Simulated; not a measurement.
# B3W: one candidate structure, part 3 of 3

Aim: relax B3W from this start, Cu3Au (L1_2) type (Pm-3m, No. 221), and see where it ends.

DFT PBE, scalar-relativistic, plane waves, PAW. Earlier steps stand in the parts before.

## 8. Relaxing cell and atoms (the lower structure)

input.yaml

```yaml
crystal:
  lattice:
    - [2.9186643969, 0.0, 0.0]
    - [0.0, 2.9186643969, 0.0]
    - [0.0, 0.0, 3.9341317289]
  atoms:
    - { symbol: B, position: [0.5, 0.5, 0.1781138765] }
    - { symbol: B, position: [0.0, 0.5, 0.4552271363] }
    - { symbol: B, position: [0.5, 0.0, 0.4552271363] }
    - { symbol: W, position: [0.0, 0.0, 0.9114362271] }
basis:
  ecutwfc: 420
kpoints:
  mp_grid: { grid: [16, 16, 12] }
hamiltonian:
  xc: pbe
scf:
  occupations: { method: gaussian, width: 0.1 }
output:
  forces: true
  stress: true
  eigenvalues: true
  write_density: true
  write_potential: true
  elf: true
  volumetric_format: npy
relax:
  adjacent_minimum: "off"
  f_tol: 0.01
  max_steps: 80
  cell: { stress_tol: 0.05 }
```

The run is started by

```bash
$ dft run input.yaml --threads 1 --pin off --max-ram 2560MiB --backend cpu --events-out ev --progress --plain --runs-dir out
```

Log:

```text
Warning: RAYON_NUM_THREADS=1 ignored (pool sized by the plan → 1); use --threads N
Engine: dft, x86_64-unknown-linux-gnu
Pseudopotentials: kind: paw
Pseudopotential: B, paw, valence charge 3, recommended cutoff 420 eV (normal), B.paw
Pseudopotential: W, paw, valence charge 14, recommended cutoff 420 eV (normal), W.paw
Functional definition: PBE
  parameter kappa = 0.804
  parameter beta = 0.06672455060314922
  exchange = pbe_x(kappa = kappa, mu = beta*pi^2/3)
  correlation = pbe_c(beta = beta)
Crystal: 4 atoms, lattice volume = 33.513 Å³
Basis set: ecut = 420 eV, 649 PW (Γ), exchange–correlation on 40×40×54 points (8 copies of the dense FFT grid, shifted against one another)
Bands: 16, of which v1, the nominal top of the filled ones, is band 12 counted from 1 (11 counted from 0)
Symmetry: 8 space group operations
Space group: P4mm (ITA 99), of the structure as read, at distance tolerance 3.2e-5 Å
k-points: 315 of 3072 (time reversal used)
Non-local potential: B, projectors of the file, l = 0: 2, l = 1: 2, l = 2: 1
Non-local potential: W, projectors of the file, l = 0: 3, l = 1: 2, l = 2: 2, l = 3: 1
PAW form: soft (Blöchl's): semilocal exchange-correlation on the pseudo side does not see the compensation charge
PAW one-centre angular grid: B, 110 points (default); XC on 64 Gauss nodes
PAW one-centre angular grid: W, 590 points (default); XC on 64 Gauss nodes
Initial density: superposition of atomic densities (neutral atoms: chi_scale 0, normalization atom), corrected by the library's trained network
Initial wavefunctions: pseudopotential atomic-orbital guess
Functional: x = pbe(κ = 0.804, μ = 0.2195149727645171), c = pbe(β = 0.06672455060314922)
SCF iter   1: F=—  HF=-10852.314305 eV  |F-HF|=—  |Δ(HF+E_count)|=         —  Δρ=8.46e-3  dr2=2.17e-2  ethr=1.77e-3  ⟨swp⟩=5.3  Hψ=26572  notcnv=0
preconditioner: auto → none  [metal: Δε(μ)=0.007 eV  Ē_g=9.739 eV  σ=0.100 eV  W_gap=0.04  n_scr=6 (ndim 8)  ℏωp=24.8 eV  f_vac=0.000  D(μ)=1.35/eV (n_scr^D=14)  sad-step TF]
SCF iter   2: F=—  HF=-10852.312177 eV  |F-HF|=—  |Δ(HF+E_count)|=   2.13e-3  Δρ=5.07e-3  dr2=9.38e-3  ethr=9.45e-5  ⟨swp⟩=1.0  Hψ=7560  notcnv=0
SCF iter   3: F=—  HF=-10852.310614 eV  |F-HF|=—  |Δ(HF+E_count)|=   1.56e-3  Δρ=4.22e-4  dr2=6.73e-5  ethr=4.08e-5  ⟨swp⟩=2.0  Hψ=6835  notcnv=0
SCF iter   4: F=—  HF=-10852.310583 eV  |F-HF|=—  |Δ(HF+E_count)|=   3.15e-5  Δρ=1.55e-4  dr2=1.12e-5  ethr=2.93e-7  ⟨swp⟩=2.1  Hψ=7748  notcnv=0
SCF iter   5: F=—  HF=-10852.310581 eV  |F-HF|=—  |Δ(HF+E_count)|=   2.34e-6  Δρ=4.88e-5  dr2=9.29e-7  ethr=4.89e-8  ⟨swp⟩=2.1  Hψ=7243  notcnv=0
SCF iter   6: F=-10852.310580 eV  HF=-10852.310581 eV  |F-HF|=1.81e-8  |Δ(HF+E_count)|=   4.50e-8  Δρ=1.30e-5  dr2=4.57e-8  ethr=4.35e-10  ⟨swp⟩=11.3  Hψ=37429  notcnv=0
SCF 1 converged in 6 iterations: F = -10852.310580 eV  dr2 = 4.57e-8
relax step   1: F+E_penalty+E_count = -10852.31058049 eV  Δ(F+E_penalty+E_count) = +0.000e0 eV  max|allowed force component| = 6.277e-2 eV/Å  Δτ_max = 0.0000 Å  P = +0.214 GPa  Ω = 33.513 Å³  (6 SCF iters, dr2 threshold 1.00e-7 eV, accepted)
Crystal: 4 atoms, lattice volume = 33.525 Å³
Initial density: handed on by an earlier stage of this run
Initial wavefunctions: those handed on with the density
iter 1 solved again at ethr=4.45e-7 eV; its pass at ethr=3.10e-3 eV (dr2=1.02e-4 eV) is discarded
SCF iter   1: F=—  HF=-10852.310807 eV  |F-HF|=—  |Δ(HF+E_count)|=         —  Δρ=3.92e-4  dr2=1.03e-4  ethr=4.45e-7  ⟨swp⟩=2.0  Hψ=29895  notcnv=0
preconditioner: auto → none  [metal: Δε(μ)=0.009 eV  Ē_g=9.741 eV  σ=0.100 eV  W_gap=0.05  n_scr=6 (ndim 8)  ℏωp=24.8 eV  f_vac=0.000  D(μ)=1.43/eV (n_scr^D=14)]
SCF iter   2: F=—  HF=-10852.310756 eV  |F-HF|=—  |Δ(HF+E_count)|=   5.09e-5  Δρ=1.26e-4  dr2=5.34e-6  ethr=4.45e-7  ⟨swp⟩=2.0  Hψ=7213  notcnv=0
SCF iter   3: F=—  HF=-10852.310754 eV  |F-HF|=—  |Δ(HF+E_count)|=   1.38e-6  Δρ=5.85e-5  dr2=5.48e-7  ethr=2.32e-8  ⟨swp⟩=2.3  Hψ=7681  notcnv=0
iter 4 did not close the SCF: its close was put off for the readings that it lacked (scf_convergence_deferred on its scf_iter line)
SCF iter   4: F=-10852.310754 eV  HF=-10852.310754 eV  |F-HF|=2.44e-9  |Δ(HF+E_count)|=   3.12e-8  Δρ=1.63e-5  dr2=3.72e-8  ethr=2.38e-9  ⟨swp⟩=2.0  Hψ=7573  notcnv=0
iter 5 did not close the SCF: its close was put off for the readings that it lacked (scf_convergence_deferred on its scf_iter line)
SCF iter   5: F=-10852.310754 eV  HF=-10852.310754 eV  |F-HF|=1.09e-11  |Δ(HF+E_count)|=   2.03e-9  Δρ=2.81e-6  dr2=1.12e-9  ethr=1.62e-10  ⟨swp⟩=2.3  Hψ=8219  notcnv=0
SCF iter   6: F=-10852.310754 eV  HF=-10852.310754 eV  |F-HF|=0.00e0  |Δ(HF+E_count)|=  1.96e-10  Δρ=3.63e-7  dr2=1.51e-11  ethr=4.88e-12  ⟨swp⟩=5.0  Hψ=26265  notcnv=0
SCF 2 converged in 6 iterations: F = -10852.310754 eV  dr2 = 1.51e-11
relax step   2: F+E_penalty+E_count = -10852.31075436 eV  Δ(F+E_penalty+E_count) = -1.739e-4 eV  max|allowed force component| = 2.600e-2 eV/Å  Δτ_max = 0.0015 Å  P = +0.147 GPa  Ω = 33.525 Å³  energy of the carried Pulay correction = -1.740e-5 eV  (6 SCF iters, dr2 threshold 4.00e-7 eV, accepted)
Crystal: 4 atoms, lattice volume = 33.540 Å³
iter 1 solved again at ethr=9.62e-8 eV; its pass at ethr=3.10e-3 eV (dr2=2.21e-5 eV) is discarded
SCF iter   1: F=—  HF=-10852.310789 eV  |F-HF|=—  |Δ(HF+E_count)|=         —  Δρ=1.64e-4  dr2=2.21e-5  ethr=9.62e-8  ⟨swp⟩=1.1  Hψ=25927  notcnv=0
preconditioner: auto → none  [metal: Δε(μ)=0.007 eV  Ē_g=9.737 eV  σ=0.100 eV  W_gap=0.04  n_scr=6 (ndim 8)  ℏωp=24.8 eV  f_vac=0.000  D(μ)=1.43/eV (n_scr^D=14)]
SCF iter   2: F=—  HF=-10852.310762 eV  |F-HF|=—  |Δ(HF+E_count)|=   2.69e-5  Δρ=4.95e-5  dr2=1.49e-6  ethr=9.62e-8  ⟨swp⟩=2.3  Hψ=6756  notcnv=0
iter 3 did not close the SCF: its close was put off for the readings that it lacked (scf_convergence_deferred on its scf_iter line)
SCF iter   3: F=-10852.310761 eV  HF=-10852.310761 eV  |F-HF|=6.37e-8  |Δ(HF+E_count)|=   3.32e-7  Δρ=1.30e-5  dr2=8.39e-8  ethr=6.48e-9  ⟨swp⟩=2.3  Hψ=7074  notcnv=0
iter 4 did not close the SCF: its close was put off for the readings that it lacked (scf_convergence_deferred on its scf_iter line)
SCF iter   4: F=-10852.310761 eV  HF=-10852.310761 eV  |F-HF|=1.18e-10  |Δ(HF+E_count)|=   2.12e-8  Δρ=4.73e-6  dr2=2.98e-9  ethr=3.65e-10  ⟨swp⟩=2.0  Hψ=7128  notcnv=0
iter 5 did not close the SCF: its close was put off for the readings that it lacked (scf_convergence_deferred on its scf_iter line)
SCF iter   5: F=-10852.310761 eV  HF=-10852.310761 eV  |F-HF|=1.09e-11  |Δ(HF+E_count)|=  5.66e-10  Δρ=9.10e-7  dr2=1.41e-10  ethr=1.29e-11  ⟨swp⟩=2.4  Hψ=7484  notcnv=0
SCF iter   6: F=-10852.310761 eV  HF=-10852.310761 eV  |F-HF|=7.28e-12  |Δ(HF+E_count)|=  2.73e-11  Δρ=1.86e-7  dr2=3.68e-12  ethr=1.00e-12  ⟨swp⟩=4.4  Hψ=24489  notcnv=0
SCF 3 converged in 6 iterations: F = -10852.310761 eV  dr2 = 3.68e-12
relax step   3: F+E_penalty+E_count = -10852.31076127 eV  Δ(F+E_penalty+E_count) = -6.903e-6 eV  max|allowed force component| = 1.393e-2 eV/Å  Δτ_max = 0.0006 Å  P = +0.017 GPa  Ω = 33.540 Å³  energy of the carried Pulay correction = -3.759e-5 eV  (6 SCF iters, dr2 threshold 1.14e-7 eV, accepted)
Crystal: 4 atoms, lattice volume = 33.541 Å³
iter 1 solved again at ethr=5.59e-8 eV; its pass at ethr=3.10e-3 eV (dr2=1.29e-5 eV) is discarded
SCF iter   1: F=—  HF=-10852.310792 eV  |F-HF|=—  |Δ(HF+E_count)|=         —  Δρ=1.28e-4  dr2=1.30e-5  ethr=5.59e-8  ⟨swp⟩=1.1  Hψ=25931  notcnv=0
preconditioner: auto → none  [metal: Δε(μ)=0.006 eV  Ē_g=9.736 eV  σ=0.100 eV  W_gap=0.03  n_scr=6 (ndim 8)  ℏωp=24.8 eV  f_vac=0.000  D(μ)=1.43/eV (n_scr^D=14)]
SCF iter   2: F=—  HF=-10852.310767 eV  |F-HF|=—  |Δ(HF+E_count)|=   2.47e-5  Δρ=3.69e-5  dr2=7.37e-7  ethr=5.59e-8  ⟨swp⟩=2.5  Hψ=7077  notcnv=0
SCF iter   3: F=—  HF=-10852.310766 eV  |F-HF|=—  |Δ(HF+E_count)|=   1.14e-6  Δρ=8.56e-6  dr2=2.33e-8  ethr=3.21e-9  ⟨swp⟩=2.4  Hψ=7066  notcnv=0
iter 4 did not close the SCF: its close was put off for the readings that it lacked (scf_convergence_deferred on its scf_iter line)
SCF iter   4: F=-10852.310766 eV  HF=-10852.310766 eV  |F-HF|=9.09e-11  |Δ(HF+E_count)|=   3.35e-9  Δρ=3.24e-6  dr2=1.73e-9  ethr=1.01e-10  ⟨swp⟩=2.0  Hψ=7151  notcnv=0
iter 5 did not close the SCF: its close was put off for the readings that it lacked (scf_convergence_deferred on its scf_iter line)
SCF iter   5: F=-10852.310766 eV  HF=-10852.310766 eV  |F-HF|=1.27e-11  |Δ(HF+E_count)|=  3.04e-10  Δρ=8.68e-7  dr2=1.11e-10  ethr=7.54e-12  ⟨swp⟩=2.0  Hψ=6867  notcnv=0
SCF iter   6: F=-10852.310766 eV  HF=-10852.310766 eV  |F-HF|=1.82e-12  |Δ(HF+E_count)|=  4.37e-11  Δρ=1.21e-7  dr2=1.54e-12  ethr=1.00e-12  ⟨swp⟩=4.4  Hψ=23806  notcnv=0
SCF 4 converged in 6 iterations: F = -10852.310766 eV  dr2 = 1.54e-12
relax step   4: F+E_penalty+E_count = -10852.31076620 eV  Δ(F+E_penalty+E_count) = -4.933e-6 eV  max|allowed force component| = 1.886e-3 eV/Å  Δτ_max = 0.0006 Å  P = +0.003 GPa  Ω = 33.541 Å³  energy of the carried Pulay correction = -3.939e-5 eV  (6 SCF iters, accepted)
Initial wavefunctions: pseudopotential atomic-orbital guess (no wavefunctions were taken with the density)
iter 1 solved again at ethr=1.04e-8 eV; its pass at ethr=3.10e-3 eV (dr2=2.39e-6 eV) is discarded
SCF iter   1: F=—  HF=-10852.310820 eV  |F-HF|=—  |Δ(HF+E_count)|=         —  Δρ=4.82e-6  dr2=8.81e-10  ethr=1.04e-8  ⟨swp⟩=3.3  Hψ=42246  notcnv=0
preconditioner: auto → none  [metal: Δε(μ)=0.006 eV  Ē_g=9.737 eV  σ=0.100 eV  W_gap=0.04  n_scr=6 (ndim 8)  ℏωp=24.8 eV  f_vac=0.000  D(μ)=1.43/eV (n_scr^D=14)]
SCF iter   2: F=—  HF=-10852.310799 eV  |F-HF|=—  |Δ(HF+E_count)|=   2.16e-5  Δρ=2.33e-6  dr2=2.17e-10  ethr=3.83e-12  ⟨swp⟩=3.0  Hψ=10186  notcnv=0
iter 3 did not close the SCF: its close was put off for the readings that it lacked (scf_convergence_deferred on its scf_iter line)
SCF iter   3: F=-10852.310799 eV  HF=-10852.310799 eV  |F-HF|=5.46e-12  |Δ(HF+E_count)|=  7.79e-10  Δρ=4.14e-7  dr2=3.46e-11  ethr=1.00e-12  ⟨swp⟩=2.0  Hψ=7395  notcnv=0
iter 4 did not close the SCF: its close was put off for the readings that it lacked (scf_convergence_deferred on its scf_iter line)
SCF iter   4: F=-10852.310799 eV  HF=-10852.310799 eV  |F-HF|=7.28e-12  |Δ(HF+E_count)|=  9.09e-12  Δρ=1.28e-7  dr2=3.39e-12  ethr=1.00e-12  ⟨swp⟩=1.0  Hψ=5040  notcnv=0
iter 5 did not close the SCF: its close was put off for the readings that it lacked (scf_convergence_deferred on its scf_iter line)
SCF iter   5: F=-10852.310799 eV  HF=-10852.310799 eV  |F-HF|=1.82e-12  |Δ(HF+E_count)|=  5.46e-12  Δρ=6.23e-8  dr2=8.34e-13  ethr=1.00e-12  ⟨swp⟩=1.0  Hψ=5040  notcnv=0
iter 6 did not close the SCF: its close was put off for the readings that it lacked (scf_convergence_deferred on its scf_iter line)
SCF iter   6: F=-10852.310799 eV  HF=-10852.310799 eV  |F-HF|=3.64e-12  |Δ(HF+E_count)|=  7.28e-12  Δρ=1.31e-8  dr2=2.35e-14  ethr=1.00e-12  ⟨swp⟩=1.0  Hψ=5040  notcnv=0
SCF iter   7: F=-10852.310799 eV  HF=-10852.310799 eV  |F-HF|=1.09e-11  |Δ(HF+E_count)|=  1.09e-11  Δρ=5.11e-9  dr2=3.13e-15  ethr=1.00e-12  ⟨swp⟩=3.1  Hψ=17142  notcnv=0
SCF 5 converged in 7 iterations: F = -10852.310799 eV  dr2 = 3.13e-15
relax step   5: F+E_penalty+E_count = -10852.31079890 eV  Δ(F+E_penalty+E_count) = -3.270e-5 eV  max|allowed force component| = 1.900e-3 eV/Å  Δτ_max = 0.0000 Å  P = +0.004 GPa  Ω = 33.541 Å³  stress off target by 1.60e-2 GPa  SCF on the basis re-selected at this cell (its energy is not comparable with the rows above)  (7 SCF iters)
basis re-selected at this cell: Δ(F+E_penalty+E_count) = -3.270e-5 eV, ΔP = +0.001 GPa vs the last step (what re-selecting the basis moved, of the pressure what is left beyond the Pulay correction that the steps carried, after the strain that the cell walked since its last selection, with what the two solves' SCF thresholds leave and, on support functions, any second-order correction that the steps lacked; it is no measure of the basis error at this ecutwfc). This SCF's stress stands 1.60e-2 GPa from its target on what of the cell is left free (relax.cell.stress_tol is 5.00e-2 GPa) and its largest allowed force component is 1.90e-3 eV/Å (relax.f_tol is 1.00e-2 eV/Å): within both
SCF converged after 7 iterations
Free energy (F): -10852.310799 eV
Harris-Foulkes:  -10852.310799 eV  (|F-HF|=1.09e-11)
Internal energy: -10852.303656 eV  (E = F + TS)
E sigma→0 (E₀):  -10852.307227 eV
Entropy (-TS):   -0.007143 eV (-1.786 meV/atom)
Fermi energy:    17.916954 eV
--- Per-component energies (eV) ---
  E_band       = -59.647144
  E_kinetic    = 602.076852
  E_local      = -809.733159  (includes V_loc(G=0)·N_el)
  E_nonlocal   = 33.565060
  E_hartree    = 302.143132
  E_xc         = -365.670946
  E_vxc        = -356.433189  (∫ρ·V_xc dr)
  E_paw        = -8798.448181  (= ΣΔE_a)
  E_vpaw       = -133.408903  (= ΣTr[D̂ρ^β])
  E_aug_tail   = -0.000071  (compensation charges beyond the density's cutoff)
  E_ewald      = -1816.236344
  E_smearing   = -0.007143  (= −TS)
  E_closure    = 0.000000  (closes the sum)
  Σ components = -10852.310799   (vs F -10852.310799, Δ=0.00e0)
--- Forces (eV/Å), atoms counted from 1 ---
  atom   1  B      0.00000000     0.00000000    -0.00095432
  atom   2  B     -0.00000000    -0.00000000    -0.00047277
  atom   3  B      0.00000000     0.00000000    -0.00047277
  atom   4  W      0.00000000    -0.00000000     0.00189987
  max |Σ_I F_I| component: 6.65e-9 eV/Å
--- Stress (GPa, compression-positive) ---
       -0.002093      -0.000000      -0.000000
       -0.000000      -0.002093      -0.000000
       -0.000000      -0.000000       0.015960
  P = ⅓ Tr σ = 0.0039 GPa (0.039 kbar)
--- Band table (eV; the first three rows and the last of 315) ---
  k-point 0: bands = ["-56.2433", "-20.6607", "-20.3326", "-20.3326", "2.0174", "10.5746", "12.0490", "13.1220", "13.8070", "13.8070", "17.2305", "17.2305", "18.6781", "20.1070", "20.7430", "24.0797"]
  k-point 1: bands = ["-56.2433", "-20.6631", "-20.3324", "-20.3324", "2.0814", "10.1526", "12.3984", "13.1251", "13.6806", "13.6806", "17.4537", "17.4537", "18.8591", "20.1116", "20.6584", "24.2111"]
  k-point 2: bands = ["-56.2432", "-20.6696", "-20.3319", "-20.3319", "2.2668", "9.3617", "12.9916", "13.1336", "13.3881", "13.3881", "18.0336", "18.0336", "19.3671", "20.1241", "20.4518", "24.5488"]
  k-point 314: bands = ["-56.1881", "-20.7950", "-20.7950", "-20.5588", "7.9623", "8.5555", "8.5555", "10.4932", "11.3468", "15.0554", "15.0554", "17.6362", "21.0866", "21.0866", "22.2300", "25.5847"]
--- Relaxed structure (4 steps of the walk, 4 accepted, 1 SCFs on fresh bases) ---
  F+E_penalty+E_count = -10852.31079890 eV   max|allowed force component| = 1.900e-3 eV/Å   (the final SCF, on the basis selected at the relaxed cell)
  cell:  # Å, volume = 33.5409 Å³
    - [2.9210642982368067, 6.665776015633743e-34, -2.652895521524442e-19]
    - [6.665776015633743e-34, 2.9210642982368067, 2.048598135890299e-33]
    - [-3.5758960351081273e-19, 2.7613503404953323e-33, 3.9309048485968927]
  atoms:
    - { symbol: B, position: [0.49999999999999994, 0.49999999999999994, 0.177729091922726] }
    - { symbol: B, position: [1.0543606393353384e-19, 0.49999999999999994, 0.4556297385235482] }
    - { symbol: B, position: [0.49999999999999994, 3.175609318840481e-34, 0.4556297385235482] }
    - { symbol: W, position: [-1.1010226392410235e-19, 5.361418330509893e-35, 0.9110158072301774] }
```

It took 45 s on 1 thread of Intel Xeon 6975P-C (Granite Rapids), shared host; peak memory 0.53 GiB.

Step by step:

```
step  energy from step 1 (eV/cell)  largest force component (eV/Å)  pressure (GPa)  volume (Å³)
   1                        0.0000                          0.0628            0.21        33.51
   2                       -0.0002                          0.0260            0.15        33.53
   3                       -0.0002                          0.0139            0.02        33.54
   4                       -0.0002                          0.0019            0.00        33.54
   5                       -0.0002                          0.0019            0.00        33.54
```

Step 1 is the start. Step 5 repeats the geometry before it on a plane-wave basis chosen anew for that cell, so its energy need not be comparable with the rows above.

|  | before | after | change |
| --- | --- | --- | --- |
| a (Å) | 2.919 | 2.921 | +0.1 % |
| b (Å) | 2.919 | 2.921 | +0.1 % |
| c (Å) | 3.934 | 3.931 | -0.1 % |
| volume (Å³/atom) | 8.38 | 8.39 | +0.1 % |
| shortest distance (Å) | 1.822 | 1.824 | +0.1 % |
| space group (0.01 Å) | P4mm | P4mm | same |

The run keeps the 8 symmetry operations of the start, so it could not have lowered the symmetry.

Density in a lattice plane of the grid's cell (edges 2.92 and 3.93 Å, at 0.000 of the third edge), which holds B and W.

Ten even steps from '0' (0.21 e/Å³) to '9' (5.39 e/Å³):
```
789852000000025898
689852100000125898
999752000000025799
997531000000013579
654310000000001345
221100000000000112
000000000000000000
000000011111000000
000000011111000000
000000000000000000
000000000000000000
000000000000000000
000000000000000000
000000000000000000
000000000000000000
000000000000000000
110000000000000001
432110000000001123
876421000000012467
998641000000014689
```
Columns run along the first of these edges and rows up along the second, over one cell in 18 and 20 even steps from the bottom left corner. Atoms in the plane (fractional): B at (0.50, 0.46), W at (1.00, 0.91).

ELF in the same plane.

Ten even steps from ' ' (0.00) to '@' (0.81):
```
  ::++%%%%++--::------::--++%%%%++::
  ..++##%%**--::--==--::--**%%##++..
::==##%%##++----======----++##%%##==
##%%%%%%**==----++++++----==**%%%%%%
%%%%##**==----++######++----==**##%%
++++==----==**%%@@@@@@%%**==----==++
::::::--++##@@@@@@@@@@@@@@##++--::::
::::--++##%%@@@@@@%%@@@@@@%%##++--::
::--==**##%%%%**======**%%%%##**==--
::--==++####++::      ::++####++==--
::::--++**++--..      ..--++**++--::
::::--==++++--..      ..--++++==--::
..::::--==++++--::::::--++++==--::::
..::::--==++****++++++****++==--::::
..::::::--==++**********++==--::::::
::::::::::--==++++++++++==--::::::::
====--::::::::--======--::::::::--==
%%##**==::..::::------::::..::==**##
@@@@%%##++::..::------::..::++##%%@@
++**%%%%##==::::------::::==##%%%%**
```
Columns run along the first of these edges and rows up along the second, over one cell in 18 and 20 even steps from the bottom left corner. Atoms in the plane (fractional): B at (0.50, 0.46), W at (1.00, 0.91).

Both are smooth fields of the valence electrons: close to the nuclei they are not physical.

Outside the cores ELF peaks at 0.81 beside B, off the lines to its neighbours, 0.8 Å from B; 0.76 on the B–B line, 0.9 Å from B.

## 9. Ranking

What follows sums up all 3 parts.

Formation energies count from the elements, computed with the same settings in runs not shown here.

Rows marked E are candidates relaxed earlier by the same steps.

| candidate | start | space group at the end | atoms | volume (Å³/atom) | energy above the lowest (meV/atom) | gap on the mesh (eV) | formation energy (eV/atom) |
| --- | --- | --- | --- | --- | --- | --- | --- |
| E2 | from a rattle test | P1 | 8 | 8.82 | 0.0 | 0.00 | +0.047 |
| A' | from a rattle test | P4mm | 4 | 8.39 | 18.5 | 0.00 | +0.065 |
| A | Cu3Au (L1_2) type (Pm-3m, No. 221) | Pm-3m | 4 | 8.68 | 772.3 | 0.00 | +0.819 |
| E1 | A15 type (Pm-3n, No. 223) | Pm-3n | 8 | 9.01 | 813.2 | 0.00 | +0.860 |

**Reading.** The lowest is E2, in P1; A' follows 19 meV/atom higher. Other structures, not tried here, may lie lower. The lowest formation energy here, +0.05 eV/atom, is positive, so the elements lie lower than the structures tried; another structure of the compound can lie lower. The runs treat W without spin-orbit coupling.
